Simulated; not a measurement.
# Cl3F3Ta with multiplicity 2: two geometries relaxed

Are the two ends of the reaction (atom abstraction by a radical) separate minima, and which lies lower? Each is relaxed from a guess. Meant to form: F2–F7; to break: Ta1–F2. The start is a guess near the saddle point, from which both ends are pulled out.

Program: an electronic-structure code. Level of theory: UKS PBE/def2-SVP. These are calculated values, not measurements.

## 1. The system as given

Bond lengths: Ta1–F2 2.180 Å, Ta1–F3 1.930 Å, Ta1–Cl4 2.470 Å, Ta1–Cl5 2.470 Å, Ta1–Cl6 2.470 Å. Angles: F2–Ta1–F3 90.0°, F2–Ta1–Cl4 90.0°, F2–Ta1–Cl5 120.0°, F2–Ta1–Cl6 120.0°, F3–Ta1–Cl4 180.0°, F3–Ta1–Cl5 90.0°, F3–Ta1–Cl6 90.0°, Cl4–Ta1–Cl5 90.0°, Cl4–Ta1–Cl6 90.0°, Cl5–Ta1–Cl6 120.0°.

Coordinates:

```xyz
7

Ta    0.0000    0.0000    0.0000
F     2.1800    0.0000    0.0000
F     0.0000    0.0000    1.9300
Cl    0.0000    0.0000   -2.4700
Cl   -1.2350    2.1390    0.0000
Cl   -1.2350   -2.1390    0.0000
F     3.6200    0.0000    0.0000
```

## 2. Pulling towards end A

Springs on the bonds that form and break draw the guess towards this end; the thresholds are loose.

input.yaml reads:

```yaml
crystal:
  periodic: [false, false, false]
  atoms:
    - { symbol: Ta, position_ang: [0.0, 0.0, 0.0] }
    - { symbol: F, position_ang: [2.18, 0.0, 0.0] }
    - { symbol: F, position_ang: [0.0, 0.0, 1.93] }
    - { symbol: Cl, position_ang: [0.0, 0.0, -2.47] }
    - { symbol: Cl, position_ang: [-1.235, 2.139, 0.0] }
    - { symbol: Cl, position_ang: [-1.235, -2.139, 0.0] }
    - { symbol: F, position_ang: [3.62, 0.0, 0.0] }
magnetization:
  spin_polarized: true
  initial_magnetization: 1
basis:
  gaussian: { orbitals: def2-SVP }
hamiltonian:
  xc: pbe
relax:
  f_tol: 0.15
  max_steps: 25
  restrain:
    - { distance: [1, 6], at: 2.34, k: 30.0 }
    - { distance: [0, 1], at: 1.93, k: 30.0 }
```

Command:

```bash
$ dft run input.yaml --threads 4 --pin off --max-ram 5120MiB --backend cpu --events-out ev --progress --plain --runs-dir out
```

What it wrote, cut to the lines that bear on the results:

```text
Warning: RAYON_NUM_THREADS=4 ignored (pool sized by the plan → 4); use --threads N
[...]
Functional definition: PBE
[...]
1333 factors; their error is unknown
[...]
mean field -47232.22254480 eV, -1735.7521633712 hartree, gradient 3.8e-5 eV, S^2 0.753732; 5 other end points of the search recorded, 0 dependent functions left out
[...]
reference -47232.22260628 eV, -1735.7521656305 hartree; 46, 45 occupied and 82, 83 virtual orbitals, 1333 factors
relax step   1: F+E_penalty+E_count = -47232.22254480 eV  Δ(F+E_penalty+E_count) = +0.000e0 eV  max|allowed force component| = 1.029e1 eV/Å  E_restraint = 13.08750000 eV  max|allowed force component, restraints' pulls added| = 4.479e1 eV/Å  Δτ_max = 0.0000 Å  (279 SCF iters, accepted)
[...]
relax step   4: F+E_penalty+E_count = -47235.50045797 eV  Δ(F+E_penalty+E_count) = -7.088e-2 eV  max|allowed force component| = 8.840e-1 eV/Å  E_restraint = 0.00900993 eV  max|allowed force component, restraints' pulls added| = 1.580e-1 eV/Å  Δτ_max = 0.1880 Å  (75 SCF iters, accepted)
[...]
relax step   5: F+E_penalty+E_count = -47235.51112984 eV  Δ(F+E_penalty+E_count) = -1.067e-2 eV  max|allowed force component| = 6.643e-1 eV/Å  E_restraint = 0.00886544 eV  max|allowed force component, restraints' pulls added| = 9.263e-2 eV/Å  Δτ_max = 0.0625 Å  (75 SCF iters, accepted)
  distance F 1 - F 6 = 2.3409 Å
  distance Ta 0 - F 1 = 1.9057 Å
1333 factors; their error is unknown
[...]
mean field -47235.51112984 eV, -1735.8730166422 hartree, gradient 1.9e-6 eV, S^2 0.750847; 9 other end points of the search recorded, 0 dependent functions left out
[...]
reference -47235.51119123 eV, -1735.8730188983 hartree; 46, 45 occupied and 82, 83 virtual orbitals, 1333 factors
Total energy: -47235.51119123 eV, -1735.8730188983 hartree
Atom 0 at    -0.086813    -0.000000    -0.036444 Å, force     0.638291    -0.000000     0.031800 eV/Å
Atom 1 at     1.818599     0.000000    -0.002914 Å, force    -0.664292    -0.000000    -0.057396 eV/Å
Atom 2 at     0.018104     0.000000     1.858703 Å, force    -0.001117    -0.000000    -0.059389 eV/Å
Atom 3 at     0.005658    -0.000000    -2.374673 Å, force     0.071638    -0.000000     0.014169 eV/Å
Atom 4 at    -1.292534     1.954193     0.004103 Å, force     0.002389    -0.065616     0.034874 eV/Å
Atom 5 at    -1.292534    -1.954193     0.004103 Å, force     0.002389     0.065616     0.034874 eV/Å
Atom 6 at     4.159519     0.000000     0.007121 Å, force    -0.049298     0.000000     0.001067 eV/Å
Dipole moment:    -0.310842    -0.000000    -0.028245 e Å
```

It took 76 s on 4 threads of Arm Neoverse V2, shared host; peak memory 0.37 GiB.

The steps of the relaxation:

```
step  energy from step 1 (eV)  largest force component (eV/Å)
   1                   0.0000                         10.2910
   2                  -2.4574                          4.5406
   3                  -3.2070                          1.6434
   4                  -3.2779                          0.8840
   5                  -3.2886                          0.6643
```

Step 1 is the start. Energies and forces in the table leave out the springs, which the log lists apart; the run stops on the force with the springs' pull added.

After: Bond lengths: Ta1–F2 1.906 Å, Ta1–F3 1.898 Å, Ta1–Cl4 2.340 Å, Ta1–Cl5 2.297 Å, Ta1–Cl6 2.297 Å. Angles: F2–Ta1–F3 85.8°, F2–Ta1–Cl4 88.7°, F2–Ta1–Cl5 121.6°, F2–Ta1–Cl6 121.6°, F3–Ta1–Cl4 174.6°, F3–Ta1–Cl5 90.7°, F3–Ta1–Cl6 90.7°, Cl4–Ta1–Cl5 92.2°, Cl4–Ta1–Cl6 92.2°, Cl5–Ta1–Cl6 116.6°.

## 3. End point A

It starts where the restrained run ended.

input.yaml reads:

```yaml
crystal:
  periodic: [false, false, false]
  atoms:
    - { symbol: Ta, position_ang: [-0.086813, 0.0, -0.036444] }
    - { symbol: F, position_ang: [1.818599, 0.0, -0.002914] }
    - { symbol: F, position_ang: [0.018104, 0.0, 1.858703] }
    - { symbol: Cl, position_ang: [0.005658, 0.0, -2.374673] }
    - { symbol: Cl, position_ang: [-1.292534, 1.954193, 0.004103] }
    - { symbol: Cl, position_ang: [-1.292534, -1.954193, 0.004103] }
    - { symbol: F, position_ang: [4.159519, 0.0, 0.007121] }
magnetization:
  spin_polarized: true
  initial_magnetization: 1
basis:
  gaussian: { orbitals: def2-SVP }
hamiltonian:
  xc: pbe
relax:
  f_tol: 0.03
  max_steps: 50
output:
  orbitals: {}
```

Command:

```bash
$ dft run input.yaml --threads 4 --pin off --max-ram 5120MiB --backend cpu --events-out ev --progress --plain --runs-dir out
```

What it wrote, cut to the lines that bear on the results:

```text
Warning: RAYON_NUM_THREADS=4 ignored (pool sized by the plan → 4); use --threads N
[...]
Functional definition: PBE
[...]
1333 factors; their error is unknown
[...]
mean field -47235.51112990 eV, -1735.8730166445 hartree, gradient 3.2e-7 eV, S^2 0.750847; 9 other end points of the search recorded, 0 dependent functions left out
[...]
reference -47235.51119128 eV, -1735.8730189000 hartree; 46, 45 occupied and 82, 83 virtual orbitals, 1333 factors
relax step   1: F+E_penalty+E_count = -47235.51112990 eV  Δ(F+E_penalty+E_count) = +0.000e0 eV  max|allowed force component| = 6.643e-1 eV/Å  Δτ_max = 0.0000 Å  (688 SCF iters, accepted)
[...]
relax step   4: F+E_penalty+E_count = -47235.52505397 eV  Δ(F+E_penalty+E_count) = -3.447e-4 eV  max|allowed force component| = 3.802e-2 eV/Å  Δτ_max = 0.0091 Å  (71 SCF iters, accepted)
[...]
mean field -47235.61312637 eV, -1735.8767649457 hartree, gradient 1.8e-5 eV, S^2 0.751057; 9 other end points of the search recorded, 0 dependent functions left out
[...]
reference -47235.61318896 eV, -1735.8767672457 hartree; 46, 45 occupied and 82, 83 virtual orbitals, 1333 factors
Total energy: -47235.61318896 eV, -1735.8767672457 hartree
Atom 0 at     0.051561    -0.000038    -0.181755 Å, force     0.005761     0.000196    -0.009411 eV/Å
Atom 1 at     1.877686    -0.000010    -0.679684 Å, force    -0.008689    -0.000090    -0.001202 eV/Å
Atom 2 at     0.647353    -0.000130     1.609068 Å, force     0.000386     0.000532     0.007293 eV/Å
Atom 3 at    -0.375436     0.000205    -2.490758 Å, force    -0.001685    -0.000613     0.001234 eV/Å
Atom 4 at    -1.136107     1.928208     0.161853 Å, force     0.000461    -0.000127     0.000151 eV/Å
Atom 5 at    -1.136064    -1.928250     0.162214 Å, force     0.000228     0.000101    -0.001097 eV/Å
Atom 6 at     3.401005     0.000016     0.879061 Å, force     0.003538     0.000001     0.003031 eV/Å
Dipole moment:    -0.397651    -0.000017    -0.054389 e Å
```

It took 2.2 min on 4 threads of Arm Neoverse V2, shared host; peak memory 0.37 GiB.

Relaxation path:

```
step  energy from step 1 (eV)  largest force component (eV/Å)
   1                   0.0000                          0.6643
   2                  -0.0115                          0.0731
   3                  -0.0136                          0.0830
   4                  -0.0139                          0.0380
   5                  -0.0142                          0.0163
   6                  -0.0151                          0.0629
   7                  -0.0215                          0.2792
   8                  -0.0348                          0.4296
   9                  -0.0565                          0.3871
  10                  -0.0814                          0.1450
  11                  -0.0934                          0.1144
  12                  -0.1000                          0.1220
  13                  -0.1017                          0.0482
  14                  -0.1020                          0.0094
```

Step 1 is the start.

After: Bond lengths: Ta1–F2 1.893 Å, Ta1–F3 1.887 Å, Ta1–Cl4 2.348 Å, Ta1–Cl5 2.291 Å, Ta1–Cl6 2.291 Å. Angles: F2–Ta1–F3 86.9°, F2–Ta1–Cl4 85.2°, F2–Ta1–Cl5 122.7°, F2–Ta1–Cl6 122.7°, F3–Ta1–Cl4 172.1°, F3–Ta1–Cl5 91.2°, F3–Ta1–Cl6 91.2°, Cl4–Ta1–Cl5 93.0°, Cl4–Ta1–Cl6 93.1°, Cl5–Ta1–Cl6 114.7°.

(Part 1 of 2 ends here.)
